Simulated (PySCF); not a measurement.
# CH3F5MoO: NMR shieldings

Wanted: NMR shieldings for CH3F5MoO (`C[O][Mo]([F])([F])([F])([F])[F]`).

Programs: PySCF 2.14.0, with routines of our own; each step states its level. All values are computed. Atoms count from 0.

## 1. The starting structure

11 atoms, charge 0, multiplicity 1; geometry from: GFN2-xTB.

## 2. Optimising the geometry at PBE0-D3(BJ)/def2-SVP

Job settings and geometry (Å):

```
{"job": {"xc": "PBE0", "basis": "def2-SVP", "d3": "d3bj", "grid": 1, "maxiter": 30, "shake": 0.03, "kind": "geom"}, "charge": 0, "multiplicity": 1}
Mo    -0.343070    -0.144530    -1.107480
O      0.152540     0.010160     0.477450
C      0.579890     0.098620     1.752060
H      1.737040    -0.343150     1.820530
H     -0.052810    -0.448140     2.417100
H      0.688770     1.174390     2.068830
F     -0.965270    -0.164030    -2.773340
F      1.271720    -0.305060    -1.771410
F     -2.082840     0.194290    -0.547930
F     -0.230270     1.667960    -1.320400
F     -0.657640    -1.826010    -0.984500
```

On the command line:

```
OMP_NUM_THREADS=1 python heavy_run.py task.json out
```

The driver reads the jobs from task.json and runs them one after another.

Output:

```text
step   0  E = -681.61428193  max force = 0.101802
step   1  E = -681.65339100  max force = 0.053087
step   2  E = -681.65577217  max force = 0.024494
step   3  E = -681.65949167  max force = 0.024794
step   4  E = -681.66067121  max force = 0.007322
step   5  E = -681.66060149  max force = 0.004076
step   6  E = -681.66084150  max force = 0.002509
step   7  E = -681.66082983  max force = 0.002085
step   8  E = -681.66092698  max force = 0.000600
step   9  E = -681.66095318  max force = 0.000551
step  10  E = -681.66099290  max force = 0.000644
step  11  E = -681.66104716  max force = 0.000726
step  12  E = -681.66119529  max force = 0.001172
step  13  E = -681.66127790  max force = 0.001452
step  14  E = -681.66135921  max force = 0.001451
step  15  E = -681.66137939  max force = 0.001234
step  16  E = -681.66134640  max force = 0.003284
step  17  E = -681.66149543  max force = 0.000990
step  18  E = -681.66154714  max force = 0.000788
step  19  E = -681.66159623  max force = 0.001428
step  20  E = -681.66166712  max force = 0.001664
step  21  E = -681.66174329  max force = 0.001056
step  22  E = -681.66174870  max force = 0.000634
step  23  E = -681.66175601  max force = 0.000804
step  24  E = -681.66179727  max force = 0.001019
step  25  E = -681.66179461  max force = 0.000848
step  26  E = -681.66185651  max force = 0.000880
step  27  E = -681.66195531  max force = 0.000874
step  28  E = -681.66204156  max force = 0.001208
step  29  E = -681.66208367  max force = 0.001498
step  30  E = -681.66212726  max force = 0.001083
optimisation not converged
```

It took 5.2 min on 1 thread of Arm Neoverse V2, shared host; peak memory 0.56 GiB.

Step by step: (the energy doesn't fall at every step)

```
step  energy from step 0 (eV)  largest force component (eV/Å)
   0                   0.0000                          5.2349
   1                  -1.0642                          2.7298
   2                  -1.1290                          1.2595
   3                  -1.2302                          1.2750
   4                  -1.2623                          0.3765
   5                  -1.2604                          0.2096
   6                  -1.2670                          0.1290
   7                  -1.2666                          0.1072
   8                  -1.2693                          0.0309
   9                  -1.2700                          0.0283
  10                  -1.2711                          0.0331
  11                  -1.2725                          0.0373
  12                  -1.2766                          0.0603
  13                  -1.2788                          0.0747
  14                  -1.2810                          0.0746
  15                  -1.2816                          0.0635
  16                  -1.2807                          0.1689
  17                  -1.2847                          0.0509
  18                  -1.2862                          0.0405
  19                  -1.2875                          0.0734
  20                  -1.2894                          0.0856
  21                  -1.2915                          0.0543
  22                  -1.2916                          0.0326
  23                  -1.2918                          0.0413
  24                  -1.2930                          0.0524
  25                  -1.2929                          0.0436
  26                  -1.2946                          0.0453
  27                  -1.2973                          0.0449
  28                  -1.2996                          0.0621
  29                  -1.3008                          0.0770
  30                  -1.3019                          0.0557
```

Close pairs (by a distance rule), those that changed most:

```
   bond  before (Å)  after (Å)  change (Å)
  C2–H3       1.241      1.102      -0.138
 Mo0–O1       1.668      1.798      +0.131
Mo0–F10       1.715      1.828      +0.113
 Mo0–F7       1.753      1.839      +0.085
 Mo0–F6       1.778      1.830      +0.051
  O1–C2       1.347      1.391      +0.044
  C2–H4       1.068      1.100      +0.031
 Mo0–F8       1.859      1.832      -0.026
```

The final coordinates are the input of the step that follows.

The optimisation stopped before it met its thresholds, so this geometry is not quite a stationary point, and what follows inherits that.

```
                         at the end point                value
  point group (found at 0.08 Å tolerance)                   C1
rotational constants (GHz, main isotopes)  1.963, 1.310, 1.306
                        dipole moment (D)                 4.94
```

## 3. NMR shieldings: PBE0/pcSseg-1 Mo:us-x2c-TZVPall-2c, spin–orbit

Job settings and geometry (Å):

```
{"job": {"kind": "hnmr", "xc": "PBE0", "basis": {"default": "pcSseg-1", "Mo": "us-x2c-TZVPall-2c"}, "rel": "so"}, "charge": 0, "multiplicity": 1}
Mo    -0.439207     0.126728    -1.096750
O     -0.078822    -0.513082     0.544827
C      0.624351    -0.345003     1.733139
H      1.617079    -0.812733     1.631026
H      0.068754    -0.825814     2.551479
H      0.736747     0.735298     1.924757
F     -0.607652     1.023582    -2.682593
F      1.252371    -0.332574    -1.651685
F     -2.173969     0.553777    -0.690075
F      0.158621     1.744037    -0.428929
F     -1.060213    -1.439716    -1.804286
```

With the program's defaults for keys left out, this is: PBE0/pcSseg-1 Mo:us-x2c-TZVPall-2c GIAO NMR shielding, X2C with spin-orbit coupling, screened-nuclear two-electron part, Gaussian nuclei, gas phase.

Output:

```text
spin-free SCF
coarse grid: 52448 points
cycle   1  E = -4660.9663048928  dE =  1.196e+00  |g| = 2.912e+00  |ddm| = 5.742e+00
cycle   2  E = -4645.2294307958  dE =  1.574e+01  |g| = 1.054e+01  |ddm| = 5.949e+00
cycle   3  E = -4661.9271537766  dE = -1.670e+01  |g| = 2.079e+00  |ddm| = 4.497e+00
cycle   4  E = -4661.9192566537  dE =  7.897e-03  |g| = 1.901e+00  |ddm| = 1.497e+00
cycle   5  E = -4662.5724713967  dE = -6.532e-01  |g| = 2.534e-01  |ddm| = 1.005e+00
cycle   6  E = -4662.5629434985  dE =  9.528e-03  |g| = 3.500e-01  |ddm| = 3.118e-01
cycle   7  E = -4662.5835069209  dE = -2.056e-02  |g| = 3.506e-02  |ddm| = 1.712e-01
cycle   8  E = -4662.5836398692  dE = -1.329e-04  |g| = 1.666e-02  |ddm| = 2.145e-02
cycle   9  E = -4662.5836795050  dE = -3.964e-05  |g| = 6.380e-03  |ddm| = 1.004e-02
cycle  10  E = -4662.5836853713  dE = -5.866e-06  |g| = 1.934e-03  |ddm| = 2.993e-03
final grid: 110960 points
cycle  11  E = -4662.5829967711  dE =  3.331e-06  |g| = 5.320e-03  |ddm| = 4.091e-03
cycle  12  E = -4662.5829622125  dE =  3.456e-05  |g| = 1.550e-02  |ddm| = 9.583e-03
cycle  13  E = -4662.5830012856  dE = -3.907e-05  |g| = 1.151e-03  |ddm| = 7.115e-03
cycle  14  E = -4662.5830014958  dE = -2.103e-07  |g| = 2.994e-04  |ddm| = 6.835e-04
cycle  15  E = -4662.5830015123  dE = -1.643e-08  |g| = 9.334e-05  |ddm| = 2.246e-04
cycle  16  E = -4662.5830015137  dE = -1.443e-09  |g| = 4.180e-05  |ddm| = 6.510e-05
converged SCF energy = -4662.5830015137
two-component SCF
cycle   1  E = -4662.3654810953  dE = -4.662e+03  |FDS-SDF| = 2.153e+01
cycle   2  E = -4662.8458093691  dE = -4.803e-01  |FDS-SDF| = 1.768e-01
cycle   3  E = -4662.8460073475  dE = -1.980e-04  |FDS-SDF| = 5.368e-03
cycle   4  E = -4662.8460138319  dE = -6.484e-06  |FDS-SDF| = 4.095e-03
cycle   5  E = -4662.8460154786  dE = -1.647e-06  |FDS-SDF| = 2.500e-03
cycle   6  E = -4662.8460168906  dE = -1.412e-06  |FDS-SDF| = 8.483e-04
cycle   7  E = -4662.8460172921  dE = -4.015e-07  |FDS-SDF| = 2.909e-04
cycle   8  E = -4662.8460173298  dE = -3.764e-08  |FDS-SDF| = 2.138e-04
cycle   9  E = -4662.8460173476  dE = -1.782e-08  |FDS-SDF| = 5.186e-05
converged, E = -4662.8460173476

Field gradients (au) and densities at the nuclei (bohr^-3)
atom        Vxx        Vyy        Vzz        centre      nuclear mean
  0 Mo     0.2264     0.5053    -0.7316      81968.063      81760.059
  1 O     -0.5310    -0.5892     1.1202        282.399        282.399
  2 C     -0.2549    -0.2630     0.5179        114.420        114.420
  3 H     -0.1258    -0.1507     0.2764          0.378          0.378
  4 H     -0.1285    -0.1523     0.2807          0.380          0.380
  5 H     -0.1237    -0.1493     0.2730          0.376          0.376
  6 F     -0.3634    -0.4207     0.7841        407.338        407.337
  7 F     -0.1235    -0.5450     0.6685        407.312        407.311
  8 F     -0.2013    -0.4195     0.6208        407.325        407.324
  9 F     -0.0627    -0.6418     0.7045        407.295        407.294
 10 F     -0.2543    -0.3204     0.5747        407.333        407.332
without picture change
  0 Mo                          -0.7358                    146261.415

Core orbital energies (eV)
atom   shell        mean    spread
  0 Mo 1s       -19878.705   0.000
  0 Mo 2s        -2834.346   0.000
  0 Mo 3s         -497.686   0.000
  0 Mo 4s          -75.898   0.000
  0 Mo 2p1/2     -2605.699   0.000
  0 Mo 2p3/2     -2499.346   0.012
  0 Mo 3p1/2      -410.399   0.000
  0 Mo 3p3/2      -392.634   0.026
  0 Mo 4p1/2       -50.224   0.000
  0 Mo 4p3/2       -47.640   0.024
  0 Mo 3d3/2      -238.510   0.022
  0 Mo 3d5/2      -235.224   0.028

Shielding tensors (ppm)
atom      isotropic    diamagn.    paramagn.     s11        s22        s33       span
  0 Mo       38.04     3763.91    -3725.86    -117.26     -19.51     250.90     368.15
  1 O       -93.23      405.63     -498.86    -412.68     -76.18     209.17     621.86
  2 C       114.97      245.31     -130.34      80.62      87.61     176.68      96.06
  3 H        25.99       27.52       -1.54      23.04      24.92      30.00       6.96
  4 H        26.41       27.03       -0.61      22.73      24.94      31.57       8.84
  5 H        25.66       28.07       -2.41      23.59      24.94      28.47       4.87
  6 F       -89.37      473.93     -563.30    -252.33    -210.75     194.98     447.32
  7 F       -86.18      475.27     -561.45    -297.05     -48.74      87.24     384.29
  8 F       -96.90      475.05     -571.95    -270.98    -126.88     107.16     378.13
  9 F       -70.87      475.34     -546.22    -309.55      23.03      73.90     383.45
 10 F      -105.91      474.76     -580.67    -230.62    -204.76     117.63     348.25
```

It took 4.9 min on 1 thread of Arm Neoverse V2, shared host; peak memory 1.5 GiB.

Key values:

```
                       quantity       value
energy from spin-orbit coupling  -0.2630 Eh
```

## 4. NMR shieldings: PBE0/pcSseg-1 Mo:us-x2c-TZVPall-2c, spin-free

Settings changed since step 3:

```diff
@@ -1,2 +1,2 @@
-{"job": {"kind": "hnmr", "xc": "PBE0", "basis": {"default": "pcSseg-1", "Mo": "us-x2c-TZVPall-2c"}, "rel": "so"}, "charge": 0, "multiplicity": 1}
+{"job": {"kind": "hnmr", "xc": "PBE0", "basis": {"default": "pcSseg-1", "Mo": "us-x2c-TZVPall-2c"}, "rel": "sf"}, "charge": 0, "multiplicity": 1}
 Mo    -0.439207     0.126728    -1.096750
```

Method: PBE0/pcSseg-1 Mo:us-x2c-TZVPall-2c GIAO NMR shielding, spin-free X2C, Gaussian nuclei, gas phase.

Output:

```text
spin-free SCF
coarse grid: 52448 points
cycle   1  E = -4660.9663048928  dE =  1.196e+00  |g| = 2.912e+00  |ddm| = 5.742e+00
cycle   2  E = -4645.2294307958  dE =  1.574e+01  |g| = 1.054e+01  |ddm| = 5.949e+00
cycle   3  E = -4661.9271537766  dE = -1.670e+01  |g| = 2.079e+00  |ddm| = 4.497e+00
cycle   4  E = -4661.9192566537  dE =  7.897e-03  |g| = 1.901e+00  |ddm| = 1.497e+00
cycle   5  E = -4662.5724713967  dE = -6.532e-01  |g| = 2.534e-01  |ddm| = 1.005e+00
cycle   6  E = -4662.5629434985  dE =  9.528e-03  |g| = 3.500e-01  |ddm| = 3.118e-01
cycle   7  E = -4662.5835069209  dE = -2.056e-02  |g| = 3.506e-02  |ddm| = 1.712e-01
cycle   8  E = -4662.5836398692  dE = -1.329e-04  |g| = 1.666e-02  |ddm| = 2.145e-02
cycle   9  E = -4662.5836795050  dE = -3.964e-05  |g| = 6.380e-03  |ddm| = 1.004e-02
cycle  10  E = -4662.5836853713  dE = -5.866e-06  |g| = 1.934e-03  |ddm| = 2.993e-03
final grid: 110960 points
cycle  11  E = -4662.5829967711  dE =  3.331e-06  |g| = 5.320e-03  |ddm| = 4.091e-03
cycle  12  E = -4662.5829622125  dE =  3.456e-05  |g| = 1.550e-02  |ddm| = 9.583e-03
cycle  13  E = -4662.5830012856  dE = -3.907e-05  |g| = 1.151e-03  |ddm| = 7.115e-03
cycle  14  E = -4662.5830014958  dE = -2.103e-07  |g| = 2.994e-04  |ddm| = 6.835e-04
cycle  15  E = -4662.5830015123  dE = -1.643e-08  |g| = 9.334e-05  |ddm| = 2.246e-04
cycle  16  E = -4662.5830015137  dE = -1.443e-09  |g| = 4.180e-05  |ddm| = 6.510e-05
converged SCF energy = -4662.5830015137
check of the scalar solution
cycle   1  E = -4662.5830015136  dE = -4.663e+03  |FDS-SDF| = 2.711e+00
cycle   2  E = -4662.5835241090  dE = -5.226e-04  |FDS-SDF| = 2.438e-03
cycle   3  E = -4662.5835241085  dE =  4.648e-10  |FDS-SDF| = 1.074e-04
cycle   4  E = -4662.5835241057  dE =  2.789e-09  |FDS-SDF| = 1.705e-04
cycle   5  E = -4662.5835241102  dE = -4.437e-09  |FDS-SDF| = 8.338e-06
converged, E = -4662.5835241102

Field gradients (au) and densities at the nuclei (bohr^-3)
atom        Vxx        Vyy        Vzz        centre      nuclear mean
  0 Mo     0.2262     0.5048    -0.7310      81944.420      81736.419
  1 O     -0.5311    -0.5890     1.1201        282.399        282.399
  2 C     -0.2549    -0.2630     0.5179        114.420        114.420
  3 H     -0.1258    -0.1507     0.2764          0.378          0.378
  4 H     -0.1285    -0.1523     0.2807          0.380          0.380
  5 H     -0.1237    -0.1493     0.2730          0.376          0.376
  6 F     -0.3631    -0.4204     0.7835        407.338        407.337
  7 F     -0.1232    -0.5448     0.6680        407.311        407.310
  8 F     -0.2010    -0.4192     0.6202        407.325        407.324
  9 F     -0.0625    -0.6417     0.7042        407.295        407.294
 10 F     -0.2539    -0.3201     0.5740        407.333        407.332
without picture change
  0 Mo                          -0.7359                    146264.133

Core orbital energies (eV)
atom   shell        mean    spread
  0 Mo 1s       -19879.290   0.000
  0 Mo 2s        -2834.460   0.000
  0 Mo 3s         -497.713   0.000
  0 Mo 4s          -75.905   0.000
  0 Mo 2p        -2533.934   0.019
  0 Mo 3p         -398.416   0.042
  0 Mo 4p          -48.482   0.039
  0 Mo 3d         -236.548   0.032

Shielding tensors (ppm)
atom      isotropic    diamagn.    paramagn.     s11        s22        s33       span
  0 Mo     -388.35     4012.19    -4400.54    -538.45    -444.64    -181.96     356.49
  1 O       -88.88      405.48     -494.36    -407.34     -68.69     209.39     616.73
  2 C       113.84      244.98     -131.13      79.34      86.10     176.09      96.75
  3 H        26.46       27.52       -1.06      23.76      25.16      30.47       6.71
  4 H        26.99       27.02       -0.03      23.88      25.36      31.73       7.84
  5 H        26.16       28.08       -1.91      24.28      25.27      28.93       4.65
  6 F       -93.85      474.06     -567.91    -257.42    -215.25     191.11     448.53
  7 F       -91.40      475.42     -566.82    -304.30     -52.05      82.15     386.45
  8 F      -101.60      475.19     -576.79    -276.94    -130.26     102.41     379.36
  9 F       -76.38      475.51     -551.88    -317.44      19.82      68.49     385.92
 10 F      -110.18      474.89     -585.07    -234.52    -209.11     113.09     347.60
```

Run time: 68 s. Hardware: 1 thread of Arm Neoverse V2, shared host; peak memory 1.2 GiB.

## 5. Shieldings side by side

```
                                                   run     Mo0     F9     F7      F8     F6     O1     F10     time
step 3, PBE0/pcSseg-1 Mo:us-x2c-TZVPall-2c, spin–orbit    38.0  -70.9  -86.2   -96.9  -89.4  -93.2  -105.9  4.9 min
 step 4, PBE0/pcSseg-1 Mo:us-x2c-TZVPall-2c, spin-free  -388.3  -76.4  -91.4  -101.6  -93.9  -88.9  -110.2     68 s
```

## 6. Summary of results

```
                                                                                quantity                                                                                    value
                                                                             point group                                                                                       C1
                                                    rotational constants (main isotopes)                                                                     1.96, 1.31, 1.31 GHz
energy from spin-orbit coupling (step 3, PBE0/pcSseg-1 Mo:us-x2c-TZVPall-2c, spin–orbit)                                                                               -0.2630 Eh
                     shieldings (step 3, PBE0/pcSseg-1 Mo:us-x2c-TZVPall-2c, spin–orbit)     Mo0 38.0, O1 -93.2, C2 115.0, F6 -89.4, F7 -86.2, F8 -96.9, F9 -70.9, F10 -105.9 ppm
                      shieldings (step 4, PBE0/pcSseg-1 Mo:us-x2c-TZVPall-2c, spin-free)  Mo0 -388.3, O1 -88.9, C2 113.8, F6 -93.9, F7 -91.4, F8 -101.6, F9 -76.4, F10 -110.2 ppm
```

The start was shaken at random, so part of the energy gained undoes that. Over 30 steps the energy fell by 1.302 eV; of the close pairs, C2–H3 changed most, 1.241 to 1.102 Å. A contracted two-component basis is stiff near heavy nuclei, so the absolute shieldings of the heavy atoms from it are rough. In step 3, O1 has the widest tensor, 622 ppm. Mo0 moves most between the runs, by 426 ppm; the labels say what changes from run to run.
